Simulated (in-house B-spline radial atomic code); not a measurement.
# Db²⁵⁺: excited configurations

Aim: the energies of several excited configurations of Db²⁵⁺ above a reference configuration, each from its own self-consistent run.

The numbers are computed with in-house B-spline radial atomic code version 1 (Dirac-Hartree-Fock, average of configuration, Fermi nucleus, basis-set limit), except any that are marked as measured or tabulated.

**1. What is computed**

- element: dubnium (Z = 105)
- charge: +25
- electrons: 80
- configuration: [Xe] 4f14 5d10 5f1 6s1
- Hamiltonian: Dirac-Coulomb
- nucleus: Fermi, rms radius 5.960 fm

The outer shells:

[Xe] 4f14 5d10 5f1 6s1
```
[Xe] core
4f [↑↓][↑↓][↑↓][↑↓][↑↓][↑↓][↑↓]
5d [↑↓][↑↓][↑↓][↑↓][↑↓]
5f [↑ ][  ][  ][  ][  ][  ][  ]
6s [↑ ]
```

The boxes draw the filling by Hund's rule, which heavy ions in jj coupling don't follow; these runs average over all states of the configuration.

The configuration is taken from the isoelectronic series, and need not be the lowest at this charge.

Settings of the run:

```ini
Z = 105
electrons = 80.0
configuration = [Xe] 4f14 5d10 5f1 6s1
hamiltonian = dirac
method = hf
spin_polarised = False
nucleus = fermi
rms_radius = 5.959947587995139
mass_number = 268
atomic_mass = 268.125669
speed_of_light = 137.035999084
```

From the earlier run of the reference: total energy -39469.358211 hartree. Levels, eight at most:

| orbital | occupation | energy (eV) | <r> (bohr) |
| --- | --- | --- | --- |
| 5s1/2 | 2 | -1201.17 | 0.5076 |
| 5p1/2 | 2 | -1101.92 | 0.5170 |
| 5p3/2 | 4 | -952.90 | 0.5836 |
| 5d3/2 | 4 | -800.00 | 0.6100 |
| 5d5/2 | 6 | -775.95 | 0.6294 |
| 5f5/2 | 0.428571 | -603.78 | 0.6804 |
| 6s1/2 | 1 | -601.87 | 0.9053 |
| 5f7/2 | 0.571429 | -598.44 | 0.6891 |

**2. Run with [Xe] 4f14 5d9 5f1 5g1 6s1**

Settings: those of step 1 with these lines changed.

```diff
@@ -2,3 +2,3 @@
 electrons = 80.0
-configuration = [Xe] 4f14 5d10 5f1 6s1
+configuration = [Xe] 4f14 5d9 5f1 5g1 6s1
 hamiltonian = dirac
```

Results of the run (chosen fields of its result record, rounded):

```text
status: converged
scf [iteration, energy, orbital gradient]:
  - [1, -39378.4007865, 3.67]
  - [2, -39445.232149, 1.35]
  - [3, -39455.2557749, 0.396]
  - [4, -39456.1488929, 0.127]
  - [5, -39456.2232807, 0.0473]
  - [6, -39456.2374291, 0.00281]
  - [7, -39456.2374533, 0.000116]
  - [8, -39456.2374534, 3.35e-06]
  - [9, -39456.2374534, 2.92e-07]
energy [hartree]: {"total": -39456.2374534, "kinetic": 52803.8306073, "nuclear": -104079.192046, "coulomb": 12386.3398378, "exact_exchange": -567.215852014}
breit [hartree]: {"gaunt": 68.77629, "retardation": -7.090142, "frequency_dependence": -1.900877}
qed [hartree]: {"self_energy": 62.11045, "uehling": -19.47325, "wichmann_kroll": 1.179094}
recoil [hartree]: 0.04225547
total_with_corrections [hartree]: -39352.5936407
orbitals [hartree, bohr; first row names the columns]:
  - ["name", "occ", "eps", "<r>"]
  - ["1s1/2", 2.0, -5979.0949, 0.01106]
  - ["2s1/2", 2.0, -1205.5893, 0.04546]
  - ["2p1/2", 2.0, -1168.583, 0.035982]
  - ["2p3/2", 4.0, -890.13642, 0.04812]
  - ["3s1/2", 2.0, -338.34154, 0.11935]
  - ["3p1/2", 2.0, -321.20618, 0.11117]
  - ["3p3/2", 4.0, -254.28758, 0.1327]
  - ["3d3/2", 4.0, -228.08529, 0.11368]
  - ["3d5/2", 6.0, -215.85026, 0.11974]
  - ["4s1/2", 2.0, -111.75247, 0.25618]
  - ["4p1/2", 2.0, -103.62887, 0.25255]
  - ["4p3/2", 4.0, -84.733522, 0.29134]
  - ["4d3/2", 4.0, -72.10688, 0.28391]
  - ["4d5/2", 6.0, -68.832283, 0.2948]
  - ["5s1/2", 2.0, -44.271015, 0.50678]
  - ["5p1/2", 2.0, -40.604364, 0.51613]
  - ["5p3/2", 4.0, -35.103456, 0.58261]
  - ["4f5/2", 6.0, -52.244055, 0.27493]
  - ["4f7/2", 8.0, -51.315202, 0.28]
  - ["5d3/2", 3.6, -29.5313, 0.60836]
  - ["5d5/2", 5.4, -28.645019, 0.6276]
  - ["5f5/2", 0.42857, -22.293598, 0.67824]
  - ["5f7/2", 0.57143, -22.095446, 0.68686]
  - ["5g7/2", 0.44444, -15.728944, 0.78318]
  - ["5g9/2", 0.55556, -15.715399, 0.78587]
  - ["6s1/2", 1.0, -22.178829, 0.90359]
sum_r [bohr^k]: {"-1": 991.6952, "1": 23.84621, "2": 11.93125}
energy_minus_base [hartree]: 13.1207574
energy_minus_base_with_corrections [hartree]: 13.0967184
```

Run time: 1.5 s. Hardware: 1 thread, shared host.

energy_minus_base is the energy less that of the reference run.

Radial density 4πr²n(r) and radial functions P(r) = rR(r):

| r (bohr) | 4πr²n | 5f7/2 | 5g9/2 | 6s1/2 |
| --- | --- | --- | --- | --- |
| 0.00122 | 60.60 | 0.0000 | 0.0000 | 0.1610 |
| 0.00185 | 91.39 | 0.0000 | 0.0000 | 0.1917 |
| 0.00280 | 128.1 | 0.0000 | 0.0000 | 0.2150 |
| 0.00423 | 162.2 | 0.0000 | 0.0000 | 0.2176 |
| 0.00640 | 178.6 | 0.0001 | 0.0000 | 0.1790 |
| 0.00968 | 168.0 | 0.0004 | 0.0000 | 0.0762 |
| 0.0146 | 152.3 | 0.0016 | 0.0000 | -0.0932 |
| 0.0221 | 175.2 | 0.0067 | 0.0001 | -0.2720 |
| 0.0335 | 209.9 | 0.0261 | 0.0004 | -0.2953 |
| 0.0506 | 181.6 | 0.0889 | 0.0020 | -0.0005 |
| 0.0765 | 189.3 | 0.2540 | 0.0102 | 0.4070 |
| 0.116 | 194.7 | 0.5604 | 0.0440 | 0.2144 |
| 0.175 | 137.5 | 0.8196 | 0.1513 | -0.5258 |
| 0.265 | 151.4 | 0.5185 | 0.4089 | -0.1892 |
| 0.400 | 66.41 | -0.5403 | 0.8265 | 0.8377 |
| 0.605 | 46.14 | -1.3735 | 1.1831 | -0.1850 |
| 0.915 | 11.42 | -0.9694 | 1.0413 | -1.3401 |
| 1.38 | 0.6288 | -0.2211 | 0.4291 | -0.5367 |
| 2.09 | 0.003597 | -0.0100 | 0.0495 | -0.0322 |
| 3.16 | 6.329e-07 | 0.0000 | 0.0008 | -0.0001 |

Clear maxima of the radial density (full grid of the record): 0.0064, 0.034, 0.094, 0.21 bohr.

**3. Run with [Xe] 4f13 5d10 5f1 6s1 10d1**

Settings: those of step 2 with these lines changed.

```diff
@@ -2,3 +2,3 @@
 electrons = 80.0
-configuration = [Xe] 4f14 5d9 5f1 5g1 6s1
+configuration = [Xe] 4f13 5d10 5f1 6s1 10d1
 hamiltonian = dirac
```

From the record:

```text
status: converged
scf [iteration, energy, orbital gradient]:
  - [1, -39339.6610684, 3.78]
  - [2, -39412.5024304, 1.29]
  - [3, -39421.7983955, 0.413]
  - [4, -39422.7012472, 0.139]
  - [5, -39422.7847469, 0.0448]
  - [6, -39422.7988805, 0.0027]
  - [7, -39422.798901, 0.000108]
  - [8, -39422.798901, 2.05e-06]
  - [9, -39422.798901, 5.38e-08]
energy [hartree]: {"total": -39422.798901, "kinetic": 52776.3191828, "nuclear": -103875.328333, "coulomb": 12240.2046599, "exact_exchange": -563.994410674}
breit [hartree]: {"gaunt": 68.79928, "retardation": -7.095631, "frequency_dependence": -1.902501}
qed [hartree]: {"self_energy": 62.12259, "uehling": -19.47561, "wichmann_kroll": 1.179236}
recoil [hartree]: 0.04226914
total_with_corrections [hartree]: -39319.1292667
orbitals [hartree, bohr; first row names the columns]:
  - ["name", "occ", "eps", "<r>"]
  - ["1s1/2", 2.0, -5981.0673, 0.01106]
  - ["2s1/2", 2.0, -1207.6716, 0.045463]
  - ["2p1/2", 2.0, -1170.6352, 0.035985]
  - ["2p3/2", 4.0, -892.23144, 0.048125]
  - ["3s1/2", 2.0, -340.58272, 0.11935]
  - ["3p1/2", 2.0, -323.43407, 0.11117]
  - ["3p3/2", 4.0, -256.51629, 0.13268]
  - ["3d3/2", 4.0, -230.29979, 0.11366]
  - ["3d5/2", 6.0, -218.07003, 0.11971]
  - ["4s1/2", 2.0, -113.72905, 0.25563]
  - ["4p1/2", 2.0, -105.60364, 0.25194]
  - ["4p3/2", 4.0, -86.585173, 0.29041]
  - ["4d3/2", 4.0, -73.960123, 0.28241]
  - ["4d5/2", 6.0, -70.655408, 0.29311]
  - ["5s1/2", 2.0, -45.640475, 0.50337]
  - ["5p1/2", 2.0, -41.970136, 0.5122]
  - ["5p3/2", 4.0, -36.353377, 0.57732]
  - ["4f5/2", 5.5714, -54.199263, 0.27298]
  - ["4f7/2", 7.4286, -53.258616, 0.27794]
  - ["5d3/2", 4.0, -30.686105, 0.60153]
  - ["5d5/2", 6.0, -29.770565, 0.62041]
  - ["5f5/2", 0.42857, -23.374081, 0.66533]
  - ["5f7/2", 0.57143, -23.16538, 0.67377]
  - ["6s1/2", 1.0, -23.006044, 0.89203]
  - ["10d3/2", 0.4, -4.5793949, 4.1642]
  - ["10d5/2", 0.6, -4.5326513, 4.2082]
sum_r [bohr^k]: {"-1": 989.7537, "1": 27.41462, "2": 30.93459}
energy_minus_base [hartree]: 46.5593097
energy_minus_base_with_corrections [hartree]: 46.5610924
```

Wall time 3.6 s (1 thread, shared host).

**4. Configuration [Xe] 4f14 5d10 6s1 6g1**

Settings: those of step 3 with these lines changed.

```diff
@@ -2,3 +2,3 @@
 electrons = 80.0
-configuration = [Xe] 4f13 5d10 5f1 6s1 10d1
+configuration = [Xe] 4f14 5d10 6s1 6g1
 hamiltonian = dirac
```

From the record:

```text
status: converged
scf [iteration, energy, orbital gradient]:
  - [1, -39380.2716503, 3.66]
  - [2, -39448.9338543, 1.26]
  - [3, -39457.1131703, 0.408]
  - [4, -39457.902899, 0.14]
  - [5, -39457.977883, 0.0431]
  - [6, -39457.9900543, 0.00291]
  - [7, -39457.9900793, 0.000168]
  - [8, -39457.9900794, 4.19e-06]
  - [9, -39457.9900794, 1.3e-07]
energy [hartree]: {"total": -39457.9900794, "kinetic": 52806.8471679, "nuclear": -104057.494889, "coulomb": 12361.3278352, "exact_exchange": -568.67019393}
breit [hartree]: {"gaunt": 68.80445, "retardation": -7.094228, "frequency_dependence": -1.901165}
qed [hartree]: {"self_energy": 62.11149, "uehling": -19.47309, "wichmann_kroll": 1.179084}
recoil [hartree]: 0.04226261
total_with_corrections [hartree]: -39354.3212704
orbitals [hartree, bohr; first row names the columns]:
  - ["name", "occ", "eps", "<r>"]
  - ["1s1/2", 2.0, -5979.3, 0.01106]
  - ["2s1/2", 2.0, -1205.8289, 0.045462]
  - ["2p1/2", 2.0, -1168.8115, 0.035984]
  - ["2p3/2", 4.0, -890.38202, 0.048123]
  - ["3s1/2", 2.0, -338.66986, 0.11936]
  - ["3p1/2", 2.0, -321.52677, 0.11118]
  - ["3p3/2", 4.0, -254.6213, 0.13271]
  - ["3d3/2", 4.0, -228.40642, 0.11369]
  - ["3d5/2", 6.0, -216.17633, 0.11975]
  - ["4s1/2", 2.0, -112.11861, 0.25618]
  - ["4p1/2", 2.0, -103.99536, 0.25255]
  - ["4p3/2", 4.0, -85.100051, 0.29136]
  - ["4d3/2", 4.0, -72.477792, 0.28358]
  - ["4d5/2", 6.0, -69.203837, 0.29441]
  - ["5s1/2", 2.0, -44.665744, 0.50662]
  - ["5p1/2", 2.0, -41.008809, 0.51589]
  - ["5p3/2", 4.0, -35.498491, 0.5818]
  - ["4f5/2", 6.0, -52.601516, 0.27496]
  - ["4f7/2", 8.0, -51.67294, 0.28003]
  - ["5d3/2", 4.0, -29.850689, 0.60739]
  - ["5d5/2", 6.0, -28.957988, 0.62652]
  - ["6s1/2", 1.0, -22.435824, 0.8991]
  - ["6g7/2", 0.44444, -10.684484, 1.4095]
  - ["6g9/2", 0.55556, -10.670339, 1.4124]
sum_r [bohr^k]: {"-1": 991.4885, "1": 24.38748, "2": 13.38145}
energy_minus_base [hartree]: 11.3681314
energy_minus_base_with_corrections [hartree]: 11.3690888
```

Wall time 1.2 s (1 thread, shared host).

**5. [Xe] 4f14 5d9 5f1 6s1 6p1**

Settings: those of step 4 with these lines changed.

```diff
@@ -2,3 +2,3 @@
 electrons = 80.0
-configuration = [Xe] 4f14 5d10 6s1 6g1
+configuration = [Xe] 4f14 5d9 5f1 6s1 6p1
 hamiltonian = dirac
```

From the record:

```text
status: converged
scf [iteration, energy, orbital gradient]:
  - [1, -39383.4168329, 3.66]
  - [2, -39449.7158314, 1.34]
  - [3, -39459.079379, 0.398]
  - [4, -39459.932354, 0.129]
  - [5, -39460.0052056, 0.0474]
  - [6, -39460.0187899, 0.00288]
  - [7, -39460.0188149, 8.07e-05]
  - [8, -39460.0188149, 2.11e-06]
  - [9, -39460.0188149, 1.47e-07]
energy [hartree]: {"total": -39460.0188149, "kinetic": 52811.108392, "nuclear": -104075.772768, "coulomb": 12371.8742922, "exact_exchange": -567.228730955}
breit [hartree]: {"gaunt": 68.80954, "retardation": -7.094891, "frequency_dependence": -1.902339}
qed [hartree]: {"self_energy": 62.11563, "uehling": -19.47403, "wichmann_kroll": 1.179155}
recoil [hartree]: 0.04225139
total_with_corrections [hartree]: -39356.3434965
orbitals [hartree, bohr; first row names the columns]:
  - ["name", "occ", "eps", "<r>"]
  - ["1s1/2", 2.0, -5979.1459, 0.01106]
  - ["2s1/2", 2.0, -1205.6916, 0.045461]
  - ["2p1/2", 2.0, -1168.6762, 0.035983]
  - ["2p3/2", 4.0, -890.24359, 0.048122]
  - ["3s1/2", 2.0, -338.50195, 0.11936]
  - ["3p1/2", 2.0, -321.36303, 0.11117]
  - ["3p3/2", 4.0, -254.45636, 0.13271]
  - ["3d3/2", 4.0, -228.24079, 0.11369]
  - ["3d5/2", 6.0, -216.00947, 0.11976]
  - ["4s1/2", 2.0, -111.97333, 0.25621]
  - ["4p1/2", 2.0, -103.84892, 0.25257]
  - ["4p3/2", 4.0, -84.961113, 0.29137]
  - ["4d3/2", 4.0, -72.326231, 0.28397]
  - ["4d5/2", 6.0, -69.053406, 0.29484]
  - ["5s1/2", 2.0, -44.499999, 0.50622]
  - ["5p1/2", 2.0, -40.829528, 0.51546]
  - ["5p3/2", 4.0, -35.309077, 0.58168]
  - ["4f5/2", 6.0, -52.456078, 0.27497]
  - ["4f7/2", 8.0, -51.52814, 0.28004]
  - ["5d3/2", 3.6, -29.717878, 0.60727]
  - ["5d5/2", 5.4, -28.824851, 0.62627]
  - ["5f5/2", 0.42857, -22.448701, 0.67572]
  - ["5f7/2", 0.57143, -22.246762, 0.6842]
  - ["6s1/2", 1.0, -22.36249, 0.90157]
  - ["6p1/2", 0.33333, -20.800122, 0.93327]
  - ["6p3/2", 0.66667, -18.835429, 1.0307]
sum_r [bohr^k]: {"-1": 991.6626, "1": 24.03932, "2": 12.3113}
energy_minus_base [hartree]: 9.33939579
energy_minus_base_with_corrections [hartree]: 9.34686263
```

Run time: 1.3 s. Hardware: 1 thread, shared host.

**6. Configuration [Xe] 4f14 5d10 6s1 10p1**

Settings: those of step 5 with these lines changed.

```diff
@@ -2,3 +2,3 @@
 electrons = 80.0
-configuration = [Xe] 4f14 5d9 5f1 6s1 6p1
+configuration = [Xe] 4f14 5d10 6s1 10p1
 hamiltonian = dirac
```

From the record:

```text
status: converged
scf [iteration, energy, orbital gradient]:
  - [1, -39374.7977608, 3.66]
  - [2, -39443.2766366, 1.25]
  - [3, -39451.41437, 0.406]
  - [4, -39452.1985183, 0.138]
  - [5, -39452.2728134, 0.0429]
  - [6, -39452.2848579, 0.0029]
  - [7, -39452.2848833, 0.000161]
  - [8, -39452.2848834, 3.24e-06]
  - [9, -39452.2848834, 1.04e-07]
energy [hartree]: {"total": -39452.2848834, "kinetic": 52801.840632, "nuclear": -104006.974966, "coulomb": 12321.397246, "exact_exchange": -568.54779553}
breit [hartree]: {"gaunt": 68.81051, "retardation": -7.094992, "frequency_dependence": -1.901424}
qed [hartree]: {"self_energy": 62.11279, "uehling": -19.47334, "wichmann_kroll": 1.1791}
recoil [hartree]: 0.04225767
total_with_corrections [hartree]: -39348.6099857
orbitals [hartree, bohr; first row names the columns]:
  - ["name", "occ", "eps", "<r>"]
  - ["1s1/2", 2.0, -5979.7853, 0.01106]
  - ["2s1/2", 2.0, -1206.3244, 0.045462]
  - ["2p1/2", 2.0, -1169.3048, 0.035984]
  - ["2p3/2", 4.0, -890.87852, 0.048123]
  - ["3s1/2", 2.0, -339.18081, 0.11937]
  - ["3p1/2", 2.0, -322.03633, 0.11118]
  - ["3p3/2", 4.0, -255.13449, 0.13271]
  - ["3d3/2", 4.0, -228.91607, 0.11369]
  - ["3d5/2", 6.0, -216.68709, 0.11975]
  - ["4s1/2", 2.0, -112.64326, 0.25618]
  - ["4p1/2", 2.0, -104.51938, 0.25254]
  - ["4p3/2", 4.0, -85.623089, 0.29133]
  - ["4d3/2", 4.0, -72.999175, 0.28355]
  - ["4d5/2", 6.0, -69.724805, 0.29437]
  - ["5s1/2", 2.0, -45.161236, 0.50625]
  - ["5p1/2", 2.0, -41.501505, 0.51545]
  - ["5p3/2", 4.0, -35.977529, 0.58114]
  - ["4f5/2", 6.0, -53.12077, 0.27491]
  - ["4f7/2", 8.0, -52.192144, 0.27997]
  - ["5d3/2", 4.0, -30.322777, 0.60649]
  - ["5d5/2", 6.0, -29.426525, 0.62553]
  - ["6s1/2", 1.0, -22.8537, 0.89665]
  - ["10p1/2", 0.33333, -5.1256624, 3.7829]
  - ["10p3/2", 0.66667, -4.890172, 3.9664]
sum_r [bohr^k]: {"-1": 991.0074, "1": 26.8642, "2": 28.04847}
energy_minus_base [hartree]: 17.0733274
energy_minus_base_with_corrections [hartree]: 17.0803734
```

It took 3.3 s on 1 thread, shared host.

**7. The excitation energies**

| net move | configuration | energy above the reference (eV) | with Breit, QED, recoil (eV) | largest <r> (bohr) |
| --- | --- | --- | --- | --- |
| 5d → 6p | [Xe] 4f14 5d9 5f1 6s1 6p1 | 254.14 | 254.34 | 1.03 |
| 5f → 6g | [Xe] 4f14 5d10 6s1 6g1 | 309.34 | 309.37 | 1.41 |
| 5d → 5g | [Xe] 4f14 5d9 5f1 5g1 6s1 | 357.03 | 356.38 | 0.904 |
| 5f → 10p | [Xe] 4f14 5d10 6s1 10p1 | 464.59 | 464.78 | 3.97 |
| 4f → 10d | [Xe] 4f13 5d10 5f1 6s1 10d1 | 1266.94 | 1266.99 | 4.21 |

Quantum defects of the promoted electron, δ = n − ζ/√(−2ε) with ζ = 26 and ε its orbital energy in hartree:

| promotion | δ |
| --- | --- |
| 5f → 10p | 1.752 |
| 4f → 10d | 1.382 |

What this shows: The lowest of them is 5d → 6p at 254.14 eV and the highest 4f → 10d at 1266.94 eV. Koopmans' estimate of the ionisation threshold is 598.44 eV; 1 configuration exceeds it by over 2 % and could autoionise. Two partly filled shells share a symmetry and can mix in the average, which may lower the energy, for: 4f → 10d. These are averages over configurations, without correlation, not spectroscopic levels.
